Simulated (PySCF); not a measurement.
# C₃H₁₂OSSi₂: runs on many settings, part 4 of 4

PySCF 2.14.0. Atoms count from 0. Earlier steps stand in the parts before.

### Step 6. J couplings: BHandHLYP/pcSseg-1

What the job is given:

```
{"job": {"kind": "j", "xc": "BHandHLYP", "basis": "pcSseg-1", "scf": {"aux": "def2-qzvpp-jkfit"}}, "charge": 0, "multiplicity": 1}
C     -1.541021    -0.251480     1.437877
C     -1.268005    -0.035013    -0.046174
C     -1.493707     1.415795    -0.456902
O      0.073455    -0.370287    -0.317067
Si     0.654695    -1.598213    -1.189043
S      2.751099    -1.264460    -1.051027
Si     2.856788     0.453918     0.239618
H     -0.868321     0.367295     2.026536
H     -2.568054     0.013197     1.673030
H     -1.374554    -1.293432     1.699995
H     -1.925396    -0.688165    -0.635476
H     -1.266665     1.541395    -1.512663
H     -0.839491     2.066224     0.118598
H     -2.527229     1.699908    -0.280077
H      0.331349    -2.897537    -0.609595
H      0.244549    -1.526417    -2.586808
H      2.203014     1.589920    -0.395788
H      4.292907     0.652281     0.350493
H      2.254784     0.134319     1.527011
```

Level: BHandHLYP/pcSseg-1 indirect spin-spin coupling, non-relativistic, gas phase.

The log of the run:

```text
final grid: 144896 points
cycle   1  E = -1173.7428261600  dE =  6.690e-01  |g| = 6.752e-01  |ddm| = 3.728e+00
cycle   2  E = -1173.7413069893  dE =  1.519e-03  |g| = 7.366e-01  |ddm| = 1.102e+00
cycle   3  E = -1173.8370225612  dE = -9.572e-02  |g| = 8.334e-02  |ddm| = 6.150e-01
cycle   4  E = -1173.8382518824  dE = -1.229e-03  |g| = 3.477e-02  |ddm| = 1.045e-01
cycle   5  E = -1173.8385500632  dE = -2.982e-04  |g| = 3.450e-03  |ddm| = 4.000e-02
cycle   6  E = -1173.8385525040  dE = -2.441e-06  |g| = 7.518e-04  |ddm| = 4.300e-03
cycle   7  E = -1173.8385526717  dE = -1.677e-07  |g| = 2.869e-04  |ddm| = 1.219e-03
cycle   8  E = -1173.8385526964  dE = -2.475e-08  |g| = 6.716e-05  |ddm| = 4.015e-04
cycle   9  E = -1173.8385526978  dE = -1.392e-09  |g| = 1.839e-05  |ddm| = 9.938e-05
cycle  10  E = -1173.8385526979  dE = -1.319e-10  |g| = 3.954e-06  |ddm| = 3.531e-05
converged SCF energy = -1173.8385526979

Indirect spin-spin couplings (Hz)
  i      j    bonds     total        FC       PSO       DSO        SD
  0 C    1 C    1     55.806    56.278    -0.718     0.247         -
  0 C    2 C    2     -0.047     0.168    -0.222     0.008         -
  0 C    3 O    2     -4.244    -4.469     0.255    -0.030         -
  0 C    4 Si   3     -0.807    -0.776    -0.070     0.028     0.011
  0 C    7 H    1    148.983   147.052     1.174     0.757         -
  0 C    8 H    1    144.009   141.978     1.331     0.699         -
  0 C    9 H    1    147.150   145.174     1.241     0.735         -
  0 C   10 H    2     -1.555    -1.457    -0.022    -0.077         -
  0 C   11 H    3      8.213     8.300     0.347    -0.434         -
  0 C   12 H    3      3.241     3.243    -0.051     0.049         -
  0 C   13 H    3      0.890     0.889    -0.013     0.014         -
  0 C   18 H    6      0.172     0.079    -0.106     0.199         -
  1 C    2 C    1     56.333    56.814    -0.727     0.246         -
  1 C    3 O    1      2.694     4.086    -1.204    -0.188         -
  1 C    4 Si   2      2.446     2.244     0.196     0.024    -0.018
  1 C    5 S    3     -0.348    -0.254    -0.074    -0.019         -
  1 C    7 H    2     -6.093    -6.097    -0.023     0.027         -
  1 C    8 H    2     -0.579    -0.638     0.053     0.005         -
  1 C    9 H    2     -5.628    -5.579    -0.061     0.012         -
  1 C   10 H    1    163.053   161.626     0.150     1.278         -
  1 C   11 H    2     -5.767    -5.724    -0.055     0.012         -
  1 C   12 H    2     -6.064    -6.062    -0.027     0.025         -
  1 C   13 H    2     -0.495    -0.548     0.048     0.005         -
  1 C   14 H    3     -0.020     0.013     0.027    -0.060         -
  1 C   15 H    3      0.208     0.237     0.021    -0.049         -
  1 C   17 H    5     -0.200    -0.066     0.139    -0.273         -
  2 C    3 O    2     -5.085    -5.288     0.235    -0.032         -
  2 C    4 Si   3     -1.687    -1.640    -0.089     0.036     0.007
  2 C    7 H    3      3.067     3.071    -0.044     0.041         -
  2 C    8 H    3      0.992     0.988    -0.020     0.024         -
  2 C    9 H    3      8.292     8.378     0.347    -0.433         -
  2 C   10 H    2     -1.803    -1.703    -0.020    -0.079         -
  2 C   11 H    1    147.551   145.598     1.221     0.732         -
  2 C   12 H    1    148.966   147.031     1.178     0.757         -
  2 C   13 H    1    143.977   141.946     1.333     0.697         -
  2 C   16 H    6      0.207     0.105    -0.121     0.223         -
  3 O    4 Si   1     -8.348    -1.910    -6.756     0.080     0.237
  3 O    6 Si   3      5.929     5.669     0.153     0.041     0.065
  3 O    7 H    3     -1.483    -1.365     0.011    -0.129         -
  3 O    8 H    3     -8.791    -8.900    -0.087     0.196         -
  3 O    9 H    3     -1.218    -1.090    -0.028    -0.100         -
  3 O   10 H    2     -2.105    -1.498    -0.583    -0.024         -
  3 O   11 H    3     -1.447    -1.317    -0.014    -0.116         -
  3 O   12 H    3     -1.401    -1.280     0.006    -0.127         -
  3 O   13 H    3     -9.563    -9.665    -0.092     0.195         -
  3 O   14 H    2     -5.912    -6.088     0.042     0.134         -
  3 O   15 H    2     -5.686    -5.870     0.051     0.133         -
  3 O   16 H    4     -1.388    -1.313     0.174    -0.249         -
  3 O   17 H    4     -2.268    -2.371    -0.044     0.147         -
  3 O   18 H    4     -1.434    -1.357     0.170    -0.246         -
  4 Si   5 S    1     11.692     9.583     3.657    -0.023    -1.525
  4 Si   6 Si   2     -2.237    -2.118    -0.026    -0.004    -0.090
  4 Si   7 H    4      0.159     0.201    -0.164     0.157    -0.035
  4 Si   8 H    4     -0.304    -0.302    -0.206     0.215    -0.010
  4 Si  10 H    3     -3.659    -3.665     0.130    -0.120    -0.003
  4 Si  11 H    4      0.161     0.155     0.007     0.003    -0.004
  4 Si  12 H    4      0.217     0.283    -0.192     0.179    -0.053
  4 Si  13 H    4     -0.700    -0.691    -0.213     0.219    -0.015
  4 Si  14 H    1   -237.741  -238.115     1.178    -0.422    -0.381
  4 Si  15 H    1   -238.447  -238.827     1.184    -0.421    -0.383
  4 Si  16 H    3     -0.319    -0.396     0.027     0.023     0.028
  4 Si  17 H    3     -5.977    -6.115    -0.129     0.284    -0.017
  4 Si  18 H    3     -0.504    -0.576     0.036     0.008     0.028
  5 S    6 Si   1     10.136     9.394     2.522    -0.017    -1.762
  5 S   14 H    2      5.336     5.483    -0.102    -0.044         -
  5 S   15 H    2      5.598     5.745    -0.103    -0.044         -
  5 S   16 H    2      1.795     1.756     0.085    -0.046         -
  5 S   17 H    2      9.111     9.112     0.022    -0.022         -
  5 S   18 H    2      1.731     1.695     0.082    -0.045         -
  6 Si   7 H    6     -0.260    -0.252     0.092    -0.118     0.017
  6 Si   8 H    6     -0.172    -0.197    -0.108     0.124     0.009
  6 Si  10 H    5     -0.150    -0.201    -0.157     0.187     0.021
  6 Si  12 H    6     -0.310    -0.308     0.103    -0.129     0.023
  6 Si  13 H    6     -0.219    -0.243    -0.108     0.124     0.009
  6 Si  14 H    3      0.118    -0.024    -0.083     0.194     0.031
  6 Si  15 H    3     -0.158    -0.305    -0.091     0.210     0.027
  6 Si  16 H    1   -233.284  -233.608     0.969    -0.279    -0.367
  6 Si  17 H    1   -217.504  -217.829     0.901    -0.235    -0.341
  6 Si  18 H    1   -231.872  -232.191     0.961    -0.279    -0.362
  7 H    8 H    2    -14.608   -14.555     2.430    -2.483         -
  7 H    9 H    2    -14.544   -14.559     2.324    -2.309         -
  7 H   10 H    3     10.436    10.750     2.320    -2.634         -
  7 H   11 H    4     -0.395    -0.230     1.310    -1.476         -
  7 H   13 H    4     -0.270    -0.203     0.467    -0.534         -
  7 H   15 H    5     -0.179     0.217     0.865    -1.261         -
  7 H   16 H    7      0.207     0.014    -0.394     0.587         -
  7 H   17 H    7     -0.277     0.073     0.102    -0.452         -
  7 H   18 H    7      0.819     0.161    -1.221     1.880         -
  8 H    9 H    2    -14.468   -14.410     2.468    -2.526         -
  8 H   10 H    3      1.245     1.186     0.250    -0.190         -
  8 H   12 H    4     -0.270    -0.215     0.396    -0.451         -
  8 H   13 H    4      0.652     0.439    -1.035     1.248         -
  8 H   14 H    5     -0.185    -0.135     0.563    -0.613         -
  8 H   17 H    7     -0.292     0.029     0.549    -0.870         -
  8 H   18 H    7      0.181     0.074     0.454    -0.347         -
  9 H   10 H    3      3.463     3.358     0.129    -0.024         -
  9 H   11 H    4      2.767     2.977     1.564    -1.775         -
  9 H   12 H    4     -0.368    -0.201     1.322    -1.488         -
  9 H   14 H    5      0.510     0.095    -0.861     1.275         -
  9 H   15 H    5     -0.389     0.001     0.481    -0.872         -
  9 H   17 H    7     -0.366    -0.002     0.343    -0.708         -
  9 H   18 H    7      0.376     0.030    -0.378     0.725         -
 10 H   11 H    3      3.255     3.161     0.169    -0.075         -
 10 H   12 H    3     10.512    10.826     2.317    -2.632         -
 10 H   13 H    3      1.431     1.365     0.213    -0.147         -
 10 H   15 H    4      0.239    -0.002    -0.658     0.898         -
 10 H   16 H    6      0.158     0.193     0.712    -0.747         -
 10 H   18 H    6      0.150     0.210     0.767    -0.827         -
 11 H   12 H    2    -14.654   -14.668     2.319    -2.305         -
 11 H   13 H    2    -14.472   -14.408     2.471    -2.535         -
 11 H   14 H    5     -0.428    -0.008     0.619    -1.039         -
 11 H   15 H    5      0.326     0.046    -0.588     0.869         -
 11 H   16 H    7      0.505     0.069    -0.584     1.020         -
 11 H   17 H    7     -0.359     0.002     0.301    -0.662         -
 12 H   13 H    2    -14.485   -14.431     2.435    -2.488         -
 12 H   14 H    5     -0.168     0.194     0.825    -1.187         -
 12 H   15 H    5     -0.173    -0.016     0.571    -0.729         -
 12 H   16 H    7      0.841     0.179    -1.205     1.866         -
 12 H   17 H    7     -0.259     0.097     0.092    -0.448         -
 12 H   18 H    7      0.294     0.031    -0.537     0.799         -
 13 H   15 H    5     -0.182    -0.112     0.551    -0.620         -
 13 H   16 H    7      0.212     0.095     0.474    -0.358         -
 13 H   17 H    7     -0.286     0.036     0.554    -0.876         -
 14 H   15 H    2     27.173    28.290     0.763    -1.880         -
 14 H   16 H    4     -0.382     0.333     0.648    -1.362         -
 14 H   17 H    4     -0.489     0.207     0.543    -1.239         -
 15 H   17 H    4     -0.366     0.347     0.562    -1.276         -
 15 H   18 H    4     -0.465     0.262     0.658    -1.386         -
 16 H   17 H    2      8.060     9.278     0.885    -2.103         -
 16 H   18 H    2      9.691    10.854     0.753    -1.917         -
 17 H   18 H    2      7.647     8.866     0.886    -2.105         -
```

It took 81 s on 1 thread of Arm Neoverse V1, shared host; peak memory 0.96 GiB.

The basis is not made for couplings: without tight functions at the nuclei these values are rough.

This run: J(Si4,H14) -238.1 Hz, J(Si6,H16) -227.6 Hz, J(C1,H10) 163.1 Hz (means over like pairs).

### Step 7. Side by side: spin-spin couplings

Couplings (Hz), each a mean over the pairs like the one named, with basis size and wall time:

| run | Si4–H14 | Si6–H16 | C1–H10 | C0–H7 | C0–C1 | H14–H15 | O3–Si4 | functions | time |
| --- | --- | --- | --- | --- | --- | --- | --- | --- | --- |
| LDA/6-311G** in chloroform | -185.1 | -172.5 | 100.7 | 92.0 | 19.7 | 22.6 | -39.2 | 222 | 19 s |
| B3LYP/pcSseg-1 in tetrahydrofuran | -234.5 | -222.7 | 157.7 | 140.2 | 51.0 | 24.9 | -16.3 | 200 | 79 s |
| B97-2/def2-SVPD | -195.8 | -182.1 | 162.6 | 149.1 | 78.2 | 22.4 | -14.5 | 254 | 2 min |
| BHandHLYP/pcSseg-1 | -238.1 | -227.6 | 163.1 | 146.8 | 56.1 | 27.2 | -8.3 | 200 | 81 s |

### Step 8. What came out

This closing draws on all 4 parts.

```
                                                               quantity                                               value
                           largest coupling of the table (LDA/6-311G**)  1J(Si,H) Si4–H14, -185.1 Hz (mean over like pairs)
13C shifts against TMS (PBE0/pcSseg-1, means over atoms taken as alike)                                      69.9, 26.7 ppm
 1H shifts against TMS (PBE0/pcSseg-1, means over atoms taken as alike)                          5.54, 4.63, 3.93, 1.30 ppm
                                 17O shifts against H2O (PBE0/pcSseg-1)                                            57.4 ppm
                                29Si shifts against TMS (PBE0/pcSseg-1)                                    -16.2, -59.0 ppm
                                 33S shifts against CS2 (PBE0/pcSseg-1)                                            -324 ppm
                              range of J(Si4,H14), mean over like pairs                                 -238.1 to -185.1 Hz
```

**Reading.** Single values in the summary come from the first sound run of each kind (LDA/6-311G**; PBE0/pcSseg-1), which need not be the best level. In the run at LDA/6-311G**, the largest coupling of the table is Si4–H14 (mean over like pairs), -185.1 Hz, of which the Fermi-contact term gives -185.7 Hz. Couplings across rotatable bonds belong to this one conformer; where others are populated, the observed values are averages. C1 (sp3 CH bonded to O) lies farthest downfield among carbon, at 69.9 ppm; pulled downfield by the heteroatom. At PBE0/pcSseg-1: The largest span, 245 ppm, is at S5, where the paramagnetic term is -232 ppm. The coupling Si4–H14, as a mean over pairs of its kind, runs from -238.1 Hz (BHandHLYP/pcSseg-1) to -185.1 Hz (LDA/6-311G** in chloroform). Couplings from bases without tight functions are rough.
